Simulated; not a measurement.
# ZnH: a trial structure relaxed, part 2 of 2

Aim: relax a trial structure of ZnH and see where it ends.

DFT PBE, scalar-relativistic, plane waves, PAW. Earlier steps stand in the parts before.

## 4. Full relaxation

The end of the coarse run is made exact in the group found at a tolerance of 0.06 Å and reduced to its primitive cell.

The input, input.yaml:

```yaml
crystal:
  lattice:
    - [3.0746234933, 0.0, 0.0]
    - [0.0, 3.0746234933, 0.0]
    - [0.0, 0.0, 4.4637066296]
  atoms:
    - { symbol: Zn, position: [0.0, 0.5, 0.0] }
    - { symbol: Zn, position: [0.5, 0.0, 0.5] }
    - { symbol: H, position: [0.5, 0.5, 0.25] }
    - { symbol: H, position: [0.5, 0.5, 0.75] }
basis:
  ecutwfc: 420
kpoints:
  mp_grid: { grid: [16, 16, 10] }
hamiltonian:
  xc: pbe
scf:
  occupations: { method: gaussian, width: 0.1 }
output:
  forces: true
  stress: true
  eigenvalues: true
  write_density: true
  write_potential: true
  elf: true
  volumetric_format: npy
relax:
  adjacent_minimum: "off"
  f_tol: 0.01
  max_steps: 80
  cell: { stress_tol: 0.05 }
```

Launch:

```console
> dft run input.yaml --threads 1 --pin off --max-ram 2048MiB --backend cpu --events-out ev --progress --plain --runs-dir out
```

Output:

```text
Warning: RAYON_NUM_THREADS=1 ignored (pool sized by the plan → 1); use --threads N
Engine: dft, aarch64-unknown-linux-gnu
Pseudopotentials: kind: paw
Pseudopotential: Zn, paw, valence charge 12, recommended cutoff 420 eV (normal), Zn.paw
Pseudopotential: H, paw, valence charge 1, recommended cutoff 420 eV (normal), H.paw
Functional definition: PBE
  parameter kappa = 0.804
  parameter beta = 0.06672455060314922
  exchange = pbe_x(kappa = kappa, mu = beta*pi^2/3)
  correlation = pbe_c(beta = beta)
Crystal: 4 atoms, lattice volume = 42.197 Å³
Basis set: ecut = 420 eV, 815 PW (Γ), exchange–correlation on 48×48×60 points (8 copies of the dense FFT grid, shifted against one another)
Bands: 17, of which v1, the nominal top of the filled ones, is band 13 counted from 1 (12 counted from 0)
Symmetry: 16 space group operations
Space group: P42/mmc (ITA 131), of the structure as read, at distance tolerance 3.5e-5 Å
k-points: 270 of 2560
Non-local potential: Zn, projectors of the file, l = 0: 2, l = 1: 2, l = 2: 3, l = 3: 1
Non-local potential: H, projectors of the file, l = 0: 2, l = 1: 1
PAW form: soft (Blöchl's): semilocal exchange-correlation on the pseudo side does not see the compensation charge
PAW one-centre angular grid: Zn, 590 points (default); XC on 64 Gauss nodes
PAW one-centre angular grid: H, 110 points (default); XC on 64 Gauss nodes
Initial density: superposition of atomic densities (neutral atoms: chi_scale 0, normalization atom), corrected by the library's trained network
Initial wavefunctions: pseudopotential atomic-orbital guess
Functional: x = pbe(κ = 0.804, μ = 0.2195149727645171), c = pbe(β = 0.06672455060314922)
SCF iter   1: F=—  HF=-6668.122955 eV  |F-HF|=—  |Δ(HF+E_count)|=         —  Δρ=2.05e-3  dr2=2.99e-3  ethr=1.77e-3  ⟨swp⟩=5.4  Hψ=21397  notcnv=0
preconditioner: auto → Kerker (q_TF=auto, 2.517 Å⁻¹)  [metal: Δε(μ)=0.024 eV  Ē_g=11.272 eV  σ=0.100 eV  W_gap=0.14  n_scr=14 (ndim 8)  ℏωp=29.1 eV  f_vac=0.000  D(μ)=0.67/eV (n_scr^D=2)]
SCF iter   2: F=—  HF=-6668.123521 eV  |F-HF|=—  |Δ(HF+E_count)|=   5.66e-4  Δρ=1.44e-3  dr2=1.56e-3  ethr=1.15e-5  ⟨swp⟩=2.0  Hψ=8442  notcnv=0
SCF iter   3: F=—  HF=-6668.123310 eV  |F-HF|=—  |Δ(HF+E_count)|=   2.10e-4  Δρ=5.53e-4  dr2=1.01e-4  ethr=6.00e-6  ⟨swp⟩=2.3  Hψ=7174  notcnv=0
SCF iter   4: F=—  HF=-6668.123279 eV  |F-HF|=—  |Δ(HF+E_count)|=   3.12e-5  Δρ=2.32e-4  dr2=1.44e-5  ethr=3.87e-7  ⟨swp⟩=2.0  Hψ=8018  notcnv=0
SCF iter   5: F=—  HF=-6668.123283 eV  |F-HF|=—  |Δ(HF+E_count)|=   4.44e-6  Δρ=6.54e-5  dr2=1.69e-6  ethr=5.54e-8  ⟨swp⟩=2.0  Hψ=7946  notcnv=0
SCF iter   6: F=—  HF=-6668.123284 eV  |F-HF|=—  |Δ(HF+E_count)|=   6.83e-7  Δρ=1.77e-5  dr2=1.21e-7  ethr=6.51e-9  ⟨swp⟩=2.4  Hψ=8116  notcnv=0
SCF iter   7: F=-6668.123284 eV  HF=-6668.123284 eV  |F-HF|=2.63e-9  |Δ(HF+E_count)|=   1.17e-7  Δρ=3.79e-6  dr2=5.49e-9  ethr=3.85e-10  ⟨swp⟩=8.0  Hψ=28236  notcnv=0
SCF 1 converged in 7 iterations: F = -6668.123284 eV  dr2 = 5.49e-9
relax step   1: F+E_penalty+E_count = -6668.12328419 eV  Δ(F+E_penalty+E_count) = +0.000e0 eV  max|allowed force component| = 4.879e-19 eV/Å  Δτ_max = 0.0000 Å  P = +0.184 GPa  Ω = 42.197 Å³  (7 SCF iters, dr2 threshold 1.00e-7 eV, accepted)
Crystal: 4 atoms, lattice volume = 42.320 Å³
Basis set: ecut = 420 eV, 831 PW (Γ), exchange–correlation on 48×48×60 points (8 copies of the dense FFT grid, shifted against one another)
Initial density: handed on by an earlier stage of this run
Initial wavefunctions: those handed on with the density
iter 1 solved again at ethr=1.48e-7 eV; its pass at ethr=3.10e-3 eV (dr2=3.85e-5 eV) is discarded
SCF iter   1: F=—  HF=-6668.126779 eV  |F-HF|=—  |Δ(HF+E_count)|=         —  Δρ=3.95e-4  dr2=3.89e-5  ethr=1.48e-7  ⟨swp⟩=3.0  Hψ=33345  notcnv=0
preconditioner: auto → Kerker (q_TF=auto, 2.516 Å⁻¹)  [metal: Δε(μ)=0.013 eV  Ē_g=11.258 eV  σ=0.100 eV  W_gap=0.07  n_scr=14 (ndim 8)  ℏωp=29.1 eV  f_vac=0.000  D(μ)=0.86/eV (n_scr^D=2)]
SCF iter   2: F=—  HF=-6668.126784 eV  |F-HF|=—  |Δ(HF+E_count)|=   4.80e-6  Δρ=1.95e-4  dr2=1.33e-5  ethr=1.48e-7  ⟨swp⟩=2.0  Hψ=7896  notcnv=0
SCF iter   3: F=—  HF=-6668.126787 eV  |F-HF|=—  |Δ(HF+E_count)|=   3.25e-6  Δρ=1.34e-4  dr2=5.10e-6  ethr=5.11e-8  ⟨swp⟩=2.0  Hψ=8044  notcnv=0
SCF iter   4: F=—  HF=-6668.126786 eV  |F-HF|=—  |Δ(HF+E_count)|=   1.54e-6  Δρ=3.64e-5  dr2=4.43e-7  ethr=1.96e-8  ⟨swp⟩=2.0  Hψ=7900  notcnv=0
SCF iter   5: F=-6668.126786 eV  HF=-6668.126786 eV  |F-HF|=1.96e-9  |Δ(HF+E_count)|=   9.34e-9  Δρ=4.78e-6  dr2=1.13e-8  ethr=1.54e-9  ⟨swp⟩=9.0  Hψ=35724  notcnv=0
SCF 2 converged in 5 iterations: F = -6668.126786 eV  dr2 = 1.13e-8
relax step   2: F+E_penalty+E_count = -6668.12678572 eV  Δ(F+E_penalty+E_count) = -3.502e-3 eV  max|allowed force component| = 4.879e-19 eV/Å  Δτ_max = 0.0000 Å  P = -0.028 GPa  Ω = 42.320 Å³  energy of the carried Pulay correction = -1.382e-4 eV  (5 SCF iters, dr2 threshold 4.00e-7 eV, accepted)
Crystal: 4 atoms, lattice volume = 42.223 Å³
Basis set: ecut = 420 eV, 839 PW (Γ), exchange–correlation on 48×48×60 points (8 copies of the dense FFT grid, shifted against one another)
iter 1 solved again at ethr=1.88e-6 eV; its pass at ethr=3.10e-3 eV (dr2=4.88e-4 eV) is discarded
SCF iter   1: F=—  HF=-6668.135495 eV  |F-HF|=—  |Δ(HF+E_count)|=         —  Δρ=1.08e-3  dr2=4.88e-4  ethr=1.88e-6  ⟨swp⟩=2.8  Hψ=37680  notcnv=0
preconditioner: auto → Kerker (q_TF=auto, 2.516 Å⁻¹)  [metal: Δε(μ)=0.015 eV  Ē_g=11.258 eV  σ=0.100 eV  W_gap=0.08  n_scr=14 (ndim 8)  ℏωp=29.1 eV  f_vac=0.000  D(μ)=1.00/eV (n_scr^D=6)]
SCF iter   2: F=—  HF=-6668.135421 eV  |F-HF|=—  |Δ(HF+E_count)|=   7.42e-5  Δρ=6.45e-4  dr2=1.71e-4  ethr=1.88e-6  ⟨swp⟩=2.0  Hψ=7866  notcnv=0
SCF iter   3: F=—  HF=-6668.135421 eV  |F-HF|=—  |Δ(HF+E_count)|=   2.24e-7  Δρ=3.66e-4  dr2=4.13e-5  ethr=6.57e-7  ⟨swp⟩=2.0  Hψ=8076  notcnv=0
SCF iter   4: F=—  HF=-6668.135394 eV  |F-HF|=—  |Δ(HF+E_count)|=   2.71e-5  Δρ=1.01e-4  dr2=3.12e-6  ethr=1.59e-7  ⟨swp⟩=2.1  Hψ=8243  notcnv=0
SCF iter   5: F=-6668.135394 eV  HF=-6668.135394 eV  |F-HF|=6.35e-8  |Δ(HF+E_count)|=   3.61e-7  Δρ=2.26e-5  dr2=1.81e-7  ethr=1.54e-9  ⟨swp⟩=9.7  Hψ=44433  notcnv=0
SCF 3 converged in 5 iterations: F = -6668.135394 eV  dr2 = 1.81e-7
relax step   3: F+E_penalty+E_count = -6668.13539425 eV  Δ(F+E_penalty+E_count) = -8.609e-3 eV  max|allowed force component| = 5.963e-19 eV/Å  Δτ_max = 0.0000 Å  P = -0.095 GPa  Ω = 42.223 Å³  energy of the carried Pulay correction = +3.666e-5 eV  (5 SCF iters, dr2 threshold 4.00e-7 eV, accepted)
Crystal: 4 atoms, lattice volume = 42.115 Å³
Basis set: ecut = 420 eV, 823 PW (Γ), exchange–correlation on 48×48×60 points (8 copies of the dense FFT grid, shifted against one another)
iter 1 solved again at ethr=3.29e-7 eV; its pass at ethr=3.10e-3 eV (dr2=8.57e-5 eV) is discarded
SCF iter   1: F=—  HF=-6668.135509 eV  |F-HF|=—  |Δ(HF+E_count)|=         —  Δρ=4.25e-4  dr2=8.51e-5  ethr=3.29e-7  ⟨swp⟩=3.0  Hψ=35801  notcnv=0
preconditioner: auto → Kerker (q_TF=auto, 2.518 Å⁻¹)  [metal: Δε(μ)=0.007 eV  Ē_g=11.268 eV  σ=0.100 eV  W_gap=0.04  n_scr=14 (ndim 8)  ℏωp=29.2 eV  f_vac=0.000  D(μ)=0.99/eV (n_scr^D=6)]
SCF iter   2: F=—  HF=-6668.135494 eV  |F-HF|=—  |Δ(HF+E_count)|=   1.46e-5  Δρ=2.22e-4  dr2=2.71e-5  ethr=3.27e-7  ⟨swp⟩=2.1  Hψ=8014  notcnv=0
SCF iter   3: F=—  HF=-6668.135488 eV  |F-HF|=—  |Δ(HF+E_count)|=   5.91e-6  Δρ=1.31e-4  dr2=6.44e-6  ethr=1.04e-7  ⟨swp⟩=2.0  Hψ=7953  notcnv=0
SCF iter   4: F=—  HF=-6668.135485 eV  |F-HF|=—  |Δ(HF+E_count)|=   3.26e-6  Δρ=4.36e-5  dr2=5.87e-7  ethr=2.48e-8  ⟨swp⟩=2.1  Hψ=8218  notcnv=0
SCF iter   5: F=-6668.135485 eV  HF=-6668.135485 eV  |F-HF|=6.05e-9  |Δ(HF+E_count)|=   2.02e-8  Δρ=6.48e-6  dr2=2.04e-8  ethr=4.34e-10  ⟨swp⟩=11.6  Hψ=42270  notcnv=0
SCF 4 converged in 5 iterations: F = -6668.135485 eV  dr2 = 2.04e-8
relax step   4: F+E_penalty+E_count = -6668.13548518 eV  Δ(F+E_penalty+E_count) = -9.093e-5 eV  max|allowed force component| = 2.416e-30 eV/Å  Δτ_max = 0.0000 Å  P = +0.036 GPa  Ω = 42.115 Å³  energy of the carried Pulay correction = +1.917e-4 eV  (5 SCF iters, dr2 threshold 1.13e-7 eV, rejected (line search))
Crystal: 4 atoms, lattice volume = 42.154 Å³
iter 1 solved again at ethr=1.22e-7 eV; its pass at ethr=3.10e-3 eV (dr2=3.17e-5 eV) is discarded
SCF iter   1: F=—  HF=-6668.135602 eV  |F-HF|=—  |Δ(HF+E_count)|=         —  Δρ=2.36e-4  dr2=2.62e-5  ethr=1.22e-7  ⟨swp⟩=3.3  Hψ=33465  notcnv=0
preconditioner: auto → Kerker (q_TF=auto, 2.517 Å⁻¹)  [metal: Δε(μ)=0.016 eV  Ē_g=11.273 eV  σ=0.100 eV  W_gap=0.09  n_scr=14 (ndim 8)  ℏωp=29.2 eV  f_vac=0.000  D(μ)=1.00/eV (n_scr^D=6)]
SCF iter   2: F=—  HF=-6668.135602 eV  |F-HF|=—  |Δ(HF+E_count)|=   2.61e-7  Δρ=1.31e-4  dr2=9.50e-6  ethr=1.01e-7  ⟨swp⟩=2.0  Hψ=7996  notcnv=0
SCF iter   3: F=—  HF=-6668.135600 eV  |F-HF|=—  |Δ(HF+E_count)|=   1.45e-6  Δρ=9.66e-5  dr2=2.87e-6  ethr=3.65e-8  ⟨swp⟩=2.0  Hψ=8034  notcnv=0
SCF iter   4: F=—  HF=-6668.135599 eV  |F-HF|=—  |Δ(HF+E_count)|=   9.96e-7  Δρ=2.58e-5  dr2=2.03e-7  ethr=1.11e-8  ⟨swp⟩=2.0  Hψ=8139  notcnv=0
SCF iter   5: F=—  HF=-6668.135599 eV  |F-HF|=—  |Δ(HF+E_count)|=   2.48e-8  Δρ=9.59e-6  dr2=2.49e-8  ethr=7.82e-10  ⟨swp⟩=2.4  Hψ=8080  notcnv=0
SCF iter   6: F=—  HF=-6668.135599 eV  |F-HF|=—  |Δ(HF+E_count)|=   9.83e-9  Δρ=2.07e-6  dr2=7.43e-10  ethr=9.58e-11  ⟨swp⟩=2.2  Hψ=8438  notcnv=0
SCF iter   7: F=—  HF=-6668.135599 eV  |F-HF|=—  |Δ(HF+E_count)|=  5.38e-10  Δρ=7.89e-7  dr2=1.68e-10  ethr=2.86e-12  ⟨swp⟩=2.1  Hψ=7610  notcnv=0
SCF iter   8: F=-6668.135599 eV  HF=-6668.135599 eV  |F-HF|=6.37e-12  |Δ(HF+E_count)|=  1.55e-11  Δρ=1.28e-7  dr2=7.44e-12  ethr=1.00e-12  ⟨swp⟩=6.9  Hψ=25720  notcnv=0
SCF 5 converged in 8 iterations: F = -6668.135599 eV  dr2 = 7.44e-12
relax step   5: F+E_penalty+E_count = -6668.13559926 eV  Δ(F+E_penalty+E_count) = -2.050e-4 eV  max|allowed force component| = 3.253e-19 eV/Å  Δτ_max = 0.0000 Å  P = -0.015 GPa  Ω = 42.154 Å³  energy of the carried Pulay correction = +1.308e-4 eV  (8 SCF iters, accepted)
Crystal: 4 atoms, lattice volume = 42.147 Å³
iter 1 solved again at ethr=1.20e-8 eV; its pass at ethr=3.10e-3 eV (dr2=3.13e-6 eV) is discarded
SCF iter   1: F=—  HF=-6668.135628 eV  |F-HF|=—  |Δ(HF+E_count)|=         —  Δρ=7.28e-5  dr2=2.61e-6  ethr=1.20e-8  ⟨swp⟩=3.8  Hψ=33734  notcnv=0
preconditioner: auto → Kerker (q_TF=auto, 2.517 Å⁻¹)  [metal: Δε(μ)=0.020 eV  Ē_g=11.271 eV  σ=0.100 eV  W_gap=0.11  n_scr=14 (ndim 8)  ℏωp=29.2 eV  f_vac=0.000  D(μ)=0.99/eV (n_scr^D=6)]
SCF iter   2: F=—  HF=-6668.135632 eV  |F-HF|=—  |Δ(HF+E_count)|=   3.87e-6  Δρ=4.24e-5  dr2=9.83e-7  ethr=1.01e-8  ⟨swp⟩=1.9  Hψ=7548  notcnv=0
SCF iter   3: F=—  HF=-6668.135632 eV  |F-HF|=—  |Δ(HF+E_count)|=   1.14e-7  Δρ=2.84e-5  dr2=2.32e-7  ethr=3.78e-9  ⟨swp⟩=2.0  Hψ=8066  notcnv=0
SCF iter   4: F=—  HF=-6668.135632 eV  |F-HF|=—  |Δ(HF+E_count)|=   1.55e-7  Δρ=8.15e-6  dr2=2.07e-8  ethr=8.94e-10  ⟨swp⟩=2.1  Hψ=8384  notcnv=0
SCF iter   5: F=-6668.135632 eV  HF=-6668.135632 eV  |F-HF|=8.33e-10  |Δ(HF+E_count)|=   1.00e-9  Δρ=1.86e-6  dr2=1.12e-9  ethr=5.66e-11  ⟨swp⟩=8.3  Hψ=30889  notcnv=0
SCF 6 converged in 5 iterations: F = -6668.135632 eV  dr2 = 1.12e-9
relax step   6: F+E_penalty+E_count = -6668.13563161 eV  Δ(F+E_penalty+E_count) = -3.235e-5 eV  max|allowed force component| = 1.881e-29 eV/Å  Δτ_max = 0.0000 Å  P = -0.009 GPa  Ω = 42.147 Å³  energy of the carried Pulay correction = +1.441e-4 eV  (5 SCF iters, dr2 threshold 1.47e-8 eV, accepted)
Initial wavefunctions: pseudopotential atomic-orbital guess (no wavefunctions were taken with the density)
iter 1 solved again at ethr=3.57e-8 eV; its pass at ethr=3.10e-3 eV (dr2=9.29e-6 eV) is discarded
SCF iter   1: F=—  HF=-6668.134682 eV  |F-HF|=—  |Δ(HF+E_count)|=         —  Δρ=5.92e-4  dr2=3.93e-6  ethr=3.57e-8  ⟨swp⟩=3.0  Hψ=34879  notcnv=0
SCF iter   2: F=—  HF=-6668.135543 eV  |F-HF|=—  |Δ(HF+E_count)|=   8.60e-4  Δρ=3.02e-4  dr2=1.12e-6  ethr=1.51e-8  ⟨swp⟩=2.1  Hψ=7705  notcnv=0
SCF iter   3: F=—  HF=-6668.135827 eV  |F-HF|=—  |Δ(HF+E_count)|=   2.84e-4  Δρ=3.50e-5  dr2=1.61e-7  ethr=4.32e-9  ⟨swp⟩=2.0  Hψ=8113  notcnv=0
SCF iter   4: F=—  HF=-6668.135828 eV  |F-HF|=—  |Δ(HF+E_count)|=   1.07e-6  Δρ=3.82e-6  dr2=3.03e-9  ethr=6.21e-10  ⟨swp⟩=2.0  Hψ=8052  notcnv=0
SCF iter   5: F=—  HF=-6668.135828 eV  |F-HF|=—  |Δ(HF+E_count)|=   3.90e-9  Δρ=1.24e-6  dr2=5.28e-10  ethr=1.17e-11  ⟨swp⟩=2.0  Hψ=8035  notcnv=0
SCF iter   6: F=—  HF=-6668.135828 eV  |F-HF|=—  |Δ(HF+E_count)|=  4.41e-10  Δρ=6.32e-7  dr2=1.20e-10  ethr=2.03e-12  ⟨swp⟩=2.1  Hψ=7850  notcnv=0
SCF iter   7: F=-6668.135828 eV  HF=-6668.135828 eV  |F-HF|=8.19e-12  |Δ(HF+E_count)|=  1.79e-10  Δρ=1.91e-7  dr2=1.86e-11  ethr=1.00e-12  ⟨swp⟩=5.1  Hψ=19794  notcnv=0
SCF 7 converged in 7 iterations: F = -6668.135828 eV  dr2 = 1.86e-11
relax step   7: F+E_penalty+E_count = -6668.13582800 eV  Δ(F+E_penalty+E_count) = -1.964e-4 eV  max|allowed force component| = 3.253e-19 eV/Å  Δτ_max = 0.0000 Å  P = -0.003 GPa  Ω = 42.147 Å³  stress off target by 2.19e-2 GPa  SCF on the basis re-selected at this cell (its energy is not comparable with the rows above)  (7 SCF iters)
basis re-selected at this cell: Δ(F+E_penalty+E_count) = -1.964e-4 eV, ΔP = +0.006 GPa vs the last step (what re-selecting the basis moved, of the pressure what is left beyond the Pulay correction that the steps carried, after the strain that the cell walked since its last selection, with what the two solves' SCF thresholds leave and, on support functions, any second-order correction that the steps lacked; it is no measure of the basis error at this ecutwfc). This SCF's stress stands 2.19e-2 GPa from its target on what of the cell is left free (relax.cell.stress_tol is 5.00e-2 GPa) and its largest allowed force component is 3.25e-19 eV/Å (relax.f_tol is 1.00e-2 eV/Å): within both
SCF converged after 7 iterations
Free energy (F): -6668.135828 eV
Harris-Foulkes:  -6668.135828 eV  (|F-HF|=8.19e-12)
Internal energy: -6668.130861 eV  (E = F + TS)
E sigma→0 (E₀):  -6668.133344 eV
Entropy (-TS):   -0.004967 eV (-1.242 meV/atom)
Fermi energy:    8.115374 eV
--- Per-component energies (eV) ---
  E_band       = 31.256182
  E_kinetic    = 287.592292
  E_local      = -3418.069649  (includes V_loc(G=0)·N_el)
  E_nonlocal   = 1228.785506
  E_hartree    = 1425.560425
  E_xc         = -291.485305
  E_vxc        = -126.029118  (∫ρ·V_xc dr)
  E_paw        = -3654.955946  (= ΣΔE_a)
  E_vpaw       = -792.141025  (= ΣTr[D̂ρ^β])
  E_aug_tail   = -0.002836  (compensation charges beyond the density's cutoff)
  E_ewald      = -2245.555347
  E_smearing   = -0.004967  (= −TS)
  E_closure    = -0.000000  (closes the sum)
  Σ components = -6668.135828   (vs F -6668.135828, Δ=0.00e0)
--- Forces (eV/Å), atoms counted from 1 ---
  atom   1  Zn     0.00000000    -0.00000000     0.00000000
  atom   2  Zn     0.00000000     0.00000000     0.00000000
  atom   3  H      0.00000000     0.00000000    -0.00000000
  atom   4  H      0.00000000     0.00000000     0.00000000
  max |Σ_I F_I| component: 2.52e-29 eV/Å
--- Stress (GPa, compression-positive) ---
        0.006843       0.000000       0.000000
        0.000000       0.006843       0.000000
        0.000000       0.000000      -0.021932
  P = ⅓ Tr σ = -0.0027 GPa (-0.027 kbar)
--- Band table (eV; the first three rows and the last of 270) ---
  k-point 0: bands = ["-3.1666", "0.1969", "0.2103", "0.4997", "0.4997", "0.5456", "0.7279", "0.8132", "0.9137", "0.9665", "0.9665", "3.3900", "8.1325", "11.9235", "13.0748", "13.0748", "16.3978"]
  k-point 1: bands = ["-3.0880", "0.2017", "0.2135", "0.5087", "0.5087", "0.5233", "0.7324", "0.8059", "0.9091", "0.9531", "0.9531", "3.0104", "8.6482", "11.9599", "13.1784", "13.1784", "16.2254"]
  k-point 2: bands = ["-2.8535", "0.1366", "0.2617", "0.4737", "0.5353", "0.5353", "0.7456", "0.7859", "0.8959", "0.9150", "0.9150", "2.2212", "9.8375", "12.0662", "13.4865", "13.4865", "15.8811"]
  k-point 269: bands = ["-0.3190", "-0.3190", "0.4099", "0.4099", "0.5677", "0.5677", "0.8057", "0.8057", "0.9067", "0.9067", "4.1617", "4.1617", "8.1552", "8.1552", "9.6225", "9.6225", "10.3567"]
--- Relaxed structure (6 steps of the walk, 5 accepted, 1 SCFs on fresh bases) ---
  F+E_penalty+E_count = -6668.13582800 eV   max|allowed force component| = 3.253e-19 eV/Å   (the final SCF, on the basis selected at the relaxed cell)
  cell:  # Å, volume = 42.1465 Å³
    - [3.147918442687568, -3.614360932161881e-34, 0.0]
    - [-3.614360932161881e-34, 3.147918442687568, 0.0]
    - [0.0, 0.0, 4.2531909627949585]
  atoms:
    - { symbol: Zn, position: [-3.810979690531256e-35, 0.49999999999999994, 0.0] }
    - { symbol: Zn, position: [0.49999999999999994, -1.682214149110914e-36, 0.49999999999999994] }
    - { symbol: H, position: [0.49999999999999994, 0.49999999999999994, 0.24999999999999997] }
    - { symbol: H, position: [0.49999999999999994, 0.49999999999999994, 0.7499999999999998] }
```

It took 72 s on 1 thread of Arm Neoverse V2, shared host; peak memory 0.45 GiB.

Relaxation path:

```
step  E - E(step 1) (eV/cell)  largest force component (eV/Å)  pressure (GPa)  volume (Å³)
   1                   0.0000                          0.0000            0.18        42.20
   2                  -0.0035                          0.0000           -0.03        42.32
   3                  -0.0121                          0.0000           -0.09        42.22
   4                  -0.0122                          0.0000            0.04        42.11
   5                  -0.0123                          0.0000           -0.01        42.15
   6                  -0.0123                          0.0000           -0.01        42.15
   7                  -0.0125                          0.0000            0.00        42.15
```

Step 1 is the start. Step 7 repeats the geometry before it on a plane-wave basis chosen anew for that cell, so its energy need not be comparable with the rows above. Step 4 was tried and not accepted.

|  | before | after | change |
| --- | --- | --- | --- |
| a (Å) | 3.075 | 3.148 | +2.4 % |
| b (Å) | 3.075 | 3.148 | +2.4 % |
| c (Å) | 4.464 | 4.253 | -4.7 % |
| volume (Å³/atom) | 10.55 | 10.54 | -0.1 % |
| shortest distance (Å) | 1.900 | 1.899 | 0.0 % |
| space group (0.01 Å) | P4_2/mmc | P4_2/mmc | same |

The run keeps the 16 symmetry operations of the start, so it could not have lowered the symmetry.

Density in a lattice plane of the grid's cell (edges 3.15 and 4.25 Å, at 0.500 of the third edge), which holds Zn and H.

Ten even steps from '0' (0.04 e/Å³) to '9' (45.88 e/Å³):
```
641000000000000014
110000000000000001
000000000000000000
000000000000000000
000000000000000000
000000000000000000
000000000000000000
000000000000000000
000000000000000000
000000000000000000
000000000000000000
000000000000000000
000000000000000000
000000000000000000
000000000000000000
000000000000000000
000000000000000000
110000000000000001
641000000000000014
963000000000000036
```
Columns run along the first of these edges and rows up along the second, over one cell in 18 and 20 even steps from the bottom left corner. Atoms in the plane (fractional): Zn at (1.00, 0.00), H at (0.50, 0.25), H at (0.50, 0.75).

ELF in the same plane.

Values, 12 rows by 8 columns:
```
0.00 0.04 0.19 0.31 0.54 0.31 0.19 0.04
0.13 0.17 0.24 0.79 0.96 0.79 0.24 0.17
0.18 0.19 0.46 0.96 1.00 0.96 0.46 0.19
0.16 0.20 0.48 0.89 0.96 0.89 0.48 0.20
0.07 0.10 0.20 0.42 0.54 0.42 0.20 0.10
0.04 0.05 0.10 0.15 0.18 0.15 0.10 0.05
0.07 0.10 0.20 0.42 0.54 0.42 0.20 0.10
0.16 0.20 0.48 0.89 0.96 0.89 0.48 0.20
0.18 0.19 0.46 0.96 1.00 0.96 0.46 0.19
0.13 0.17 0.24 0.79 0.96 0.79 0.24 0.17
0.00 0.04 0.19 0.31 0.54 0.31 0.19 0.04
0.00 0.01 0.17 0.16 0.18 0.16 0.17 0.01
```
Columns run along the first of these edges and rows up along the second, over one cell in 8 and 12 even steps from the bottom left corner. Atoms in the plane (fractional): Zn at (1.00, 0.00), H at (0.50, 0.25), H at (0.50, 0.75).

Both are smooth fields of the valence electrons: close to the nuclei they are not physical.

Outside the cores ELF peaks at 1.00 at H.

## 5. Summary of results

What follows sums up all 2 parts. Changes of volume or cell count from the first structure of part 1.

| quantity | value |
| --- | --- |
| symmetry at the end (tolerance 0.05 Å) | space group P4_2/mmc (No. 131) |
| conventional cell | a = 3.148 Å, b = 3.148 Å, c = 4.253 Å, α = 90.00°, β = 90.00°, γ = 90.00° |
| volume | 10.54 Å³/atom |
| energy over the elements (uncorrected; H, N, O, F and Cl as molecules) | +0.42 eV/atom |
| gap on the mesh | none (metal) |

The space group P4_2/mmc (No. 131) is kept, and the volume per atom shrinks by 39.4 % from the first guess. The formation energy is positive, so the separate elements lie lower. No finished test with a distortion of lower symmetry is shown, so the end may be a saddle point.
